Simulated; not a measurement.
# Monolayer MnSeS (1H type, a generated structure): relaxation and tunnelling images, part 2 of 3

The task: relax monolayer MnSeS (1H type, a generated structure) and compute the vacuum tail of its states by energy, as an STM tip samples it.

DFT PBE+D3(BJ), scalar-relativistic, plane waves, PAW.

## 4. Relaxing the atoms

The input, input.yaml:

```yaml
crystal:
  lattice:
    - [3.1214736315, 0.0, 0.0]
    - [-1.5607368158, 2.7032754621, 0.0]
    - [0.0, 0.0, 20.9668369864]
  atoms:
    - { symbol: Mn, position: [0.0, 0.0, 0.5055227302], spin: 1.24 }
    - { symbol: S, position: [0.3333333333, 0.6666666667, 0.5707507048] }
    - { symbol: Se, position: [0.3333333333, 0.6666666667, 0.4292492952] }
basis:
  ecutwfc: 420.0
  fft_grid_basis: typed
kpoints:
  mp_grid: { grid: [9, 9, 1] }
hamiltonian:
  xc: pbe
  dispersion: d3bj
  pseudopotentials: { kind: paw }
scf:
  occupations: { method: gaussian, width: 0.05 }
output:
  forces: true
  eigenvalues: true
  populations: true
efield:
  axis: 3
  dipole_correction: true
  ramp_width: 0.04
magnetization:
  spin_polarized: true
relax:
  adjacent_minimum: "off"
  f_tol: 0.04
  max_steps: 40
```

Launch:

```console
$ dft run input.yaml --threads 1 --pin off --max-ram 2211MiB --backend cpu --events-out ev --progress --plain --runs-dir out
```

Output:

```text
Warning: RAYON_NUM_THREADS=1 ignored (pool sized by the plan → 1); use --threads N
Engine: dft, aarch64-unknown-linux-gnu
Pseudopotentials: kind: paw
Pseudopotential: Mn, paw, valence charge 15, recommended cutoff 420 eV (normal), Mn.paw
Pseudopotential: S, paw, valence charge 6, recommended cutoff 420 eV (normal), S.paw
Pseudopotential: Se, paw, valence charge 16, recommended cutoff 420 eV (normal), Se.paw
Functional definition: PBE
  parameter kappa = 0.804
  parameter beta = 0.06672455060314922
  exchange = pbe_x(kappa = kappa, mu = beta*pi^2/3)
  correlation = pbe_c(beta = beta)
Crystal: 3 atoms, lattice volume = 176.922 Å³
Basis set: ecut = 420 eV, 3467 PW (Γ), exchange–correlation on 48×48×288 points (8 copies of the dense FFT grid, shifted against one another)
Bands: 24, of which v1, the nominal top of the filled ones, is band 19 counted from 1 (18 counted from 0)
Symmetry: 6 space group operations
k-points: 12 of 81 (time reversal used)
Non-local potential: Mn, projectors of the file, l = 0: 3, l = 1: 2, l = 2: 3, l = 3: 1
Non-local potential: S, projectors of the file, l = 0: 2, l = 1: 2, l = 2: 2
Non-local potential: Se, projectors of the file, l = 0: 2, l = 1: 2, l = 2: 3, l = 3: 1
PAW form: soft (Blöchl's): semilocal exchange-correlation on the pseudo side does not see the compensation charge
PAW one-centre angular grid: Mn, 590 points (default); XC on 64 Gauss nodes
PAW one-centre angular grid: S, 110 points (default); XC on 64 Gauss nodes
PAW one-centre angular grid: Se, 590 points (default); XC on 64 Gauss nodes
Initial density: superposition of atomic densities (neutral atoms: chi_scale 0, normalization atom)
Starting moments: Σ|m| = 1.24 μB on 1 of 3 sites
Initial wavefunctions: pseudopotential atomic-orbital guess
Functional: x = pbe(κ = 0.804, μ = 0.2195149727645171), c = pbe(β = 0.06672455060314922)
SCF iter   1: F=—  HF=-10271.876884 eV  |F-HF|=—  |Δ(HF+E_count)|=         —  Δρ=1.86e-2 (↑1.82e-2 ↓1.86e-2)  dr2=2.32e0  dr2_m=4.33e-2  M=1.000 μB ∫|m|=1.351 μB  β_m=1.00  ethr=3.10e-3  p=-0.000 e·Å  D=-4.20e-8 V/Å  ΔV_dip=0.00 eV  dr2_dipole=1.21e-1  V_vac-E_F(+/−)=5.84/5.84 eV  ⟨swp⟩=10.6  Hψ=3459  notcnv=0
Mixer restart at iter 1: flushing history
efield: sawtooth ramp at fractional position 0.9800 (placed from the atoms, in the widest stretch of the axis that holds none; the zero of the levels goes with the place), width 0.0400; the density the first Hamiltonian is built on has a dipole p = -0.000 e·Å; the dipole correction subtracts the counter field D = -4.20e-8 V/Å, which shifts the + side's vacuum level by +0.00 eV against the − side's; the planar-averaged density in the ramp window peaks in size at 8.7e-6 e/Å³
preconditioner: auto → LDOS  [metal: Δε(μ)=0.037 eV  Ē_g=8.903 eV  σ=0.050 eV  W_gap=0.39  n_scr=14 (ndim 8)  ℏωp=12.2 eV  f_vac=0.682  D(μ)=3.50/eV (n_scr^D=12)]
spin=Collinear: LDOS preconditioning applied to the charge; magnetization (m = ρ↑ − ρ↓) channel mixes plain (no charge-response kernel on spin).
SCF iter   2: F=—  HF=-10271.585314 eV  |F-HF|=—  |Δ(HF+E_count)|=   2.92e-1  Δρ=1.06e-2 (↑9.42e-3 ↓1.06e-2)  dr2=8.19e-1  dr2_m=2.34e-3  M=1.000 μB ∫|m|=1.386 μB  β_m=1.00  ethr=3.10e-3  p=-0.001 e·Å  D=-1.03e-3 V/Å  ΔV_dip=0.02 eV  dr2_dipole=7.83e-2  V_vac-E_F(+/−)=5.48/5.45 eV  ⟨swp⟩=2.5  Hψ=975  notcnv=0  defer=32  κ⁻¹=1.0e0(r=1)
preconditioner: auto → none  [insulator: Δε(μ)=0.180 eV  Ē_g=8.679 eV  σ=0.050 eV  W_gap=0.51  n_scr=14 (ndim 8)  ℏωp=12.2 eV  f_vac=0.683  D(μ)=3.97/eV (n_scr^D=12)  ε∞_Penn≈3.0]
density mixer auto → broyden: gapped, with few screened modes (density of states about μ 1.15 of a free-electron gas's, 14 screened modes)
SCF iter   3: F=—  HF=-10271.757703 eV  |F-HF|=—  |Δ(HF+E_count)|=   1.72e-1  Δρ=7.63e-3 (↑7.63e-3 ↓5.69e-3)  dr2=1.39e0  dr2_m=5.41e-3  M=1.089 μB ∫|m|=1.443 μB  β_m=1.00  ethr=2.21e-3  p=-0.093 e·Å  D=-9.50e-2 V/Å  ΔV_dip=1.99 eV  dr2_dipole=3.08e-1  V_vac-E_F(+/−)=6.39/4.40 eV  ⟨swp⟩=3.1  Hψ=1082  notcnv=0  defer=32  κ⁻¹=8.1e-2(r=2)
SCF iter   4: F=—  HF=-10271.637581 eV  |F-HF|=—  |Δ(HF+E_count)|=   1.20e-1  Δρ=4.40e-3 (↑4.03e-3 ↓4.40e-3)  dr2=1.44e-1  dr2_m=1.70e-4  M=1.001 μB ∫|m|=1.421 μB  β_m=1.00  ethr=2.21e-3  p=-0.022 e·Å  D=-2.28e-2 V/Å  ΔV_dip=0.48 eV  dr2_dipole=7.98e-3  V_vac-E_F(+/−)=5.57/5.09 eV  ⟨swp⟩=2.5  Hψ=914  notcnv=0  defer=32  κ⁻¹=1.6e-2(r=3)
SCF iter   5: F=—  HF=-10271.709294 eV  |F-HF|=—  |Δ(HF+E_count)|=         —  Δρ=2.95e-3 (↑2.88e-3 ↓2.95e-3)  dr2=4.48e-2  dr2_m=5.70e-5  M=1.004 μB ∫|m|=1.431 μB  β_m=1.00  ethr=3.90e-4  p=-0.032 e·Å  D=-3.32e-2 V/Å  ΔV_dip=0.70 eV  dr2_dipole=5.60e-5  V_vac-E_F(+/−)=5.60/4.90 eV  ⟨swp⟩=2.2  Hψ=745  notcnv=0  defer=34  κ⁻¹=1.6e-2(r=3)
SCF iter   6: F=—  HF=-10271.774590 eV  |F-HF|=—  |Δ(HF+E_count)|=   6.53e-2  Δρ=2.25e-3 (↑2.24e-3 ↓2.25e-3)  dr2=2.92e-2  dr2_m=8.49e-6  M=1.003 μB ∫|m|=1.433 μB  β_m=1.00  ethr=1.21e-4  p=-0.034 e·Å  D=-3.45e-2 V/Å  ΔV_dip=0.72 eV  dr2_dipole=7.56e-6  V_vac-E_F(+/−)=5.56/4.84 eV  ⟨swp⟩=2.2  Hψ=750  notcnv=0  defer=34  κ⁻¹=2.9e-4(r=4)
SCF iter   7: F=—  HF=-10271.918061 eV  |F-HF|=—  |Δ(HF+E_count)|=         —  Δρ=8.54e-4 (↑6.25e-4 ↓8.54e-4)  dr2=6.07e-3  dr2_m=2.42e-5  M=1.001 μB ∫|m|=1.431 μB  β_m=1.00  ethr=7.89e-5  p=-0.035 e·Å  D=-3.54e-2 V/Å  ΔV_dip=0.74 eV  dr2_dipole=1.12e-5  V_vac-E_F(+/−)=5.45/4.71 eV  ⟨swp⟩=3.2  Hψ=1131  notcnv=0  defer=34  κ⁻¹=2.9e-4(r=4)
SCF iter   8: F=—  HF=-10271.926413 eV  |F-HF|=—  |Δ(HF+E_count)|=   8.35e-3  Δρ=6.57e-4 (↑4.27e-4 ↓6.57e-4)  dr2=3.02e-3  dr2_m=2.42e-5  M=1.001 μB ∫|m|=1.423 μB  β_m=1.00  ethr=1.64e-5  p=-0.035 e·Å  D=-3.53e-2 V/Å  ΔV_dip=0.74 eV  dr2_dipole=1.01e-6  V_vac-E_F(+/−)=5.45/4.71 eV  ⟨swp⟩=2.1  Hψ=885  notcnv=0  defer=33  κ⁻¹=1.4e-5(r=5)
SCF iter   9: F=—  HF=-10271.934049 eV  |F-HF|=—  |Δ(HF+E_count)|=   7.64e-3  Δρ=1.35e-4 (↑1.24e-4 ↓1.35e-4)  dr2=1.59e-4  dr2_m=4.11e-7  M=1.000 μB ∫|m|=1.412 μB  β_m=1.00  ethr=8.17e-6  p=-0.034 e·Å  D=-3.50e-2 V/Å  ΔV_dip=0.73 eV  dr2_dipole=9.42e-8  V_vac-E_F(+/−)=5.45/4.71 eV  ⟨swp⟩=2.0  Hψ=902  notcnv=0  defer=33  κ⁻¹=1.8e-6(r=6)
SCF iter  10: F=—  HF=-10271.934618 eV  |F-HF|=—  |Δ(HF+E_count)|=   5.69e-4  Δρ=1.05e-4 (↑1.05e-4 ↓7.17e-5)  dr2=6.90e-5  dr2_m=6.57e-7  M=1.000 μB ∫|m|=1.411 μB  β_m=1.00  ethr=4.31e-7  p=-0.034 e·Å  D=-3.49e-2 V/Å  ΔV_dip=0.73 eV  dr2_dipole=3.33e-7  V_vac-E_F(+/−)=5.45/4.72 eV  ⟨swp⟩=2.8  Hψ=950  notcnv=0  defer=33  κ⁻¹=5.5e-7(r=7)
SCF iter  11: F=—  HF=-10271.934826 eV  |F-HF|=—  |Δ(HF+E_count)|=   2.08e-4  Δρ=3.13e-5 (↑2.20e-5 ↓3.13e-5)  dr2=1.47e-6  dr2_m=3.41e-7  M=1.000 μB ∫|m|=1.413 μB  β_m=1.00  ethr=1.86e-7  p=-0.034 e·Å  D=-3.50e-2 V/Å  ΔV_dip=0.73 eV  dr2_dipole=3.14e-10  V_vac-E_F(+/−)=5.45/4.71 eV  ⟨swp⟩=2.3  Hψ=952  notcnv=0  defer=33  κ⁻¹=1.1e-7(r=8)
SCF iter  12: F=-10271.934828 eV  HF=-10271.934835 eV  |F-HF|=6.07e-6  |Δ(HF+E_count)|=   8.32e-6  Δρ=3.10e-5 (↑2.49e-5 ↓3.10e-5)  dr2=7.72e-6  dr2_m=2.00e-8  M=1.000 μB ∫|m|=1.414 μB  ethr=3.98e-9  p=-0.034 e·Å  D=-3.50e-2 V/Å  ΔV_dip=0.73 eV  dr2_dipole=1.06e-7  V_vac-E_F(+/−)=5.45/4.71 eV  ⟨swp⟩=9.4  Hψ=3011  notcnv=0
SCF 1 converged in 12 iterations: F = -10271.934828 eV  dr2 = 7.72e-6
relax step   1: F+E_penalty+E_count = -10271.93482843 eV  Δ(F+E_penalty+E_count) = +0.000e0 eV  max|allowed force component| = 5.424e-2 eV/Å  Δτ_max = 0.0000 Å  (12 SCF iters, dr2 threshold 4.00e-5 eV, accepted)
Initial density: handed on by an earlier stage of this run
Starting moments: Σ|m| = 1.24 μB on 1 of 3 sites; this step starts from the density that it was given
Initial wavefunctions: those handed on with the density
iter 1 solved again at ethr=2.48e-8 eV; its pass at ethr=3.10e-3 eV (dr2=9.18e-6 eV) is discarded
SCF iter   1: F=—  HF=-10271.934904 eV  |F-HF|=—  |Δ(HF+E_count)|=         —  Δρ=9.59e-5 (↑9.59e-5 ↓4.39e-5)  dr2=8.73e-6  dr2_m=4.16e-6  M=1.001 μB ∫|m|=1.415 μB  β_m=1.00  ethr=2.48e-8  p=-0.034 e·Å  D=-3.50e-2 V/Å  ΔV_dip=0.73 eV  dr2_dipole=3.31e-8  V_vac-E_F(+/−)=5.45/4.71 eV  ⟨swp⟩=2.1  Hψ=1941  notcnv=0  defer=16
efield: sawtooth ramp at fractional position 0.9800 (handed on by an earlier solve), width 0.0400; the density the first Hamiltonian is built on has a dipole p = -0.034 e·Å; the dipole correction subtracts the counter field D = -3.50e-2 V/Å, which shifts the + side's vacuum level by +0.73 eV against the − side's; the planar-averaged density in the ramp window peaks in size at 8.6e-6 e/Å³
preconditioner: auto → LDOS  [metal: Δε(μ)=0.027 eV  Ē_g=8.413 eV  σ=0.050 eV  W_gap=0.29  n_scr=10 (ndim 8)  ℏωp=12.2 eV  f_vac=0.689  D(μ)=4.02/eV (n_scr^D=12)]
spin=Collinear: LDOS preconditioning applied to the charge; magnetization (m = ρ↑ − ρ↓) channel mixes plain (no charge-response kernel on spin).
SCF iter   2: F=—  HF=-10271.934912 eV  |F-HF|=—  |Δ(HF+E_count)|=   7.27e-6  Δρ=3.94e-5 (↑3.94e-5 ↓3.45e-5)  dr2=2.90e-6  dr2_m=6.82e-8  M=1.001 μB ∫|m|=1.415 μB  β_m=0.37  ethr=2.36e-8  p=-0.034 e·Å  D=-3.50e-2 V/Å  ΔV_dip=0.73 eV  dr2_dipole=5.66e-8  V_vac-E_F(+/−)=5.45/4.71 eV  ⟨swp⟩=2.0  Hψ=867  notcnv=0  defer=16
density mixer auto → msr1: a metal under ldos (density of states about μ 1.16 of a free-electron gas's, 14 screened modes)
SCF iter   3: F=—  HF=-10271.934915 eV  |F-HF|=—  |Δ(HF+E_count)|=   3.62e-6  Δρ=2.64e-5 (↑1.38e-5 ↓2.64e-5)  dr2=7.45e-7  dr2_m=1.95e-7  M=1.001 μB ∫|m|=1.415 μB  β_m=0.61  ethr=7.84e-9  p=-0.034 e·Å  D=-3.50e-2 V/Å  ΔV_dip=0.73 eV  dr2_dipole=4.21e-8  V_vac-E_F(+/−)=5.45/4.71 eV  ⟨swp⟩=2.2  Hψ=898  notcnv=0  defer=16
SCF iter   4: F=—  HF=-10271.934917 eV  |F-HF|=—  |Δ(HF+E_count)|=   1.86e-6  Δρ=4.88e-6 (↑4.88e-6 ↓4.40e-6)  dr2=7.36e-8  dr2_m=1.22e-8  M=1.001 μB ∫|m|=1.414 μB  β_m=0.80  ethr=2.01e-9  p=-0.034 e·Å  D=-3.50e-2 V/Å  ΔV_dip=0.73 eV  dr2_dipole=3.38e-9  V_vac-E_F(+/−)=5.45/4.71 eV  ⟨swp⟩=2.0  Hψ=1012  notcnv=0  defer=16
SCF iter   5: F=-10271.934917 eV  HF=-10271.934917 eV  |F-HF|=2.30e-9  |Δ(HF+E_count)|=   1.40e-7  Δρ=1.52e-6 (↑1.07e-6 ↓1.52e-6)  dr2=1.22e-8  dr2_m=2.50e-10  M=1.001 μB ∫|m|=1.414 μB  ethr=1.99e-10  p=-0.034 e·Å  D=-3.50e-2 V/Å  ΔV_dip=0.73 eV  dr2_dipole=8.19e-12  V_vac-E_F(+/−)=5.45/4.71 eV  ⟨swp⟩=6.7  Hψ=2760  notcnv=0
SCF 2 converged in 5 iterations: F = -10271.934917 eV  dr2 = 1.22e-8
relax step   2: F+E_penalty+E_count = -10271.93491730 eV  Δ(F+E_penalty+E_count) = -8.887e-5 eV  max|allowed force component| = 2.725e-2 eV/Å  Δτ_max = 0.0014 Å  (5 SCF iters, accepted)
SCF converged after 5 iterations
Magnetization: 1.0005 μB (19.0003 up, 17.9997 down)
Absolute magnetization: 1.4105 μB (∫|ρ↑−ρ↓|, with the PAW one-centre terms)
Spin contamination: 0.0518 ħ² per cell (⟨S²⟩ above its minimum at these occupations)
Per-site moments (μB) at R_I (Å): [(1.128177151022172, 0.932952915549006), (-0.0723297883365036, 0.932952915549006), (-0.06195039716768647, 0.9946017185240504)]
Free energy (F): -10271.934917 eV
Harris-Foulkes:  -10271.934917 eV  (|F-HF|=2.30e-9)
Internal energy: -10271.929901 eV  (E = F + TS)
E sigma→0 (E₀):  -10271.932409 eV
Entropy (-TS):   -0.005016 eV (-1.672 meV/atom)
Fermi energy:    -0.379017 eV
Dipole field:    D = -0.035022 V/Å  (p = -0.034243 e·Å, saw-weighted, corrected)
Work function:   Φ+ = 5.4475 eV   Φ− = 4.7132 eV
Levels:          The Fermi level and band energies are counted from a zero that moves with the ramp; work functions are not
--- Per-component energies (eV) ---
  E_band       = -1044.211951
  E_kinetic    = 534.578218
  E_local      = -37548.419281  (includes V_loc(G=0)·N_el)
  E_nonlocal   = -327.024777
  E_hartree    = 18357.062254
  E_xc         = -316.564765
  E_vxc        = -333.310390  (∫ρ·V_xc dr)
  E_paw        = -3810.789810  (= ΣΔE_a)
  E_vpaw       = -83.694648  (= ΣTr[D̂ρ^β])
  E_aug_tail   = -0.000568  (compensation charges beyond the density's cutoff)
  E_efield     = 0.000600  (sawtooth field / dipole correction)
  E_vefield    = -0.457594  (∫n·V_field dr)
  E_ewald      = 12840.009604
  E_disp       = -0.781376  (pairwise vdW)
  E_smearing   = -0.005016  (= −TS)
  E_closure    = -0.000000  (closes the sum)
  Σ components = -10271.934917   (vs F -10271.934917, Δ=0.00e0)
--- Forces (eV/Å), atoms counted from 1 ---
  atom   1  Mn    -0.00000000     0.00000000     0.02723826
  atom   2  S      0.00000000    -0.00000000    -0.01265520
  atom   3  Se     0.00000000    -0.00000000    -0.01463052
  max |Σ_I F_I| component: 4.75e-5 eV/Å
--- Band table (eV; the first three rows and the last of 24) ---
  k-point 0 ↑: bands = ["-80.4204", "-49.2180", "-49.1539", "-49.1539", "-48.6025", "-48.6025", "-48.5463", "-48.5463", "-48.5339", "-15.8344", "-14.3317", "-6.6129", "-3.4138", "-3.4138", "-2.8866", "-2.3627", "-2.3627", "-1.5284", "1.6162", "1.6162", "1.9906", "1.9906", "3.7242", "4.6369"]
  k-point 1 ↑: bands = ["-80.4198", "-49.2183", "-49.1601", "-49.1557", "-48.6024", "-48.6018", "-48.5461", "-48.5460", "-48.5332", "-15.6441", "-14.1866", "-6.4291", "-3.7721", "-3.3359", "-3.0817", "-2.4971", "-2.2888", "-1.5151", "1.0024", "1.1230", "1.4283", "1.8733", "3.9918", "4.8840"]
  k-point 2 ↑: bands = ["-80.4182", "-49.2191", "-49.1759", "-49.1602", "-48.6023", "-48.6001", "-48.5456", "-48.5454", "-48.5314", "-15.1064", "-13.7814", "-5.9630", "-4.6258", "-3.7803", "-3.2600", "-2.6476", "-2.4254", "-1.7158", "-0.1378", "0.6313", "0.7296", "1.8909", "4.7013", "5.5683"]
  k-point 11 ↓: bands = ["-79.1111", "-48.6193", "-48.6144", "-48.5732", "-48.5715", "-48.5429", "-47.9334", "-47.9187", "-47.8947", "-13.3483", "-12.5218", "-5.8263", "-5.7101", "-5.5682", "-4.4370", "-4.3243", "-2.4201", "-0.7087", "0.2373", "0.9789", "1.1947", "2.3966", "4.9623", "5.8708"]
--- Relaxed structure (2 steps of the walk, 2 accepted, 0 SCFs on fresh bases) ---
  F+E_penalty+E_count = -10271.93491730 eV   max|allowed force component| = 2.725e-2 eV/Å
  atoms:
    - { symbol: Mn, position: [2.0701553602562575e-20, -3.7024236671407576e-17, 0.5055812688537256] }
    - { symbol: S, position: [0.33333333333333337, 0.6666666666666666, 0.5707576624179267] }
    - { symbol: Se, position: [0.33333333333333337, 0.6666666666666666, 0.42918379892834774] }
--- Löwdin populations: 3 sites ---
  site symbol       q [e]    m [muB]
     0     Mn     14.5163     1.1972
     1      S      6.1247    -0.1033
     2     Se     16.1022    -0.0772
  spilling = 0.006939 (of n_electrons = 37.000000)
```

Run time: 45 s. Hardware: 1 thread of Arm Neoverse N1, shared host; peak memory 0.46 GiB.

Step by step:

```csv
step,E - E(step 1) (eV/cell),largest force component (eV/Å)
1,0.0000,0.0542
2,-0.0001,0.0273
```

Step 1 is the start.

Read from this run: work function 5.45 eV (top face), 4.71 eV (bottom face); dipole along +c -0.034 e·Å per cell.

(Part 2 of 3 ends here.)
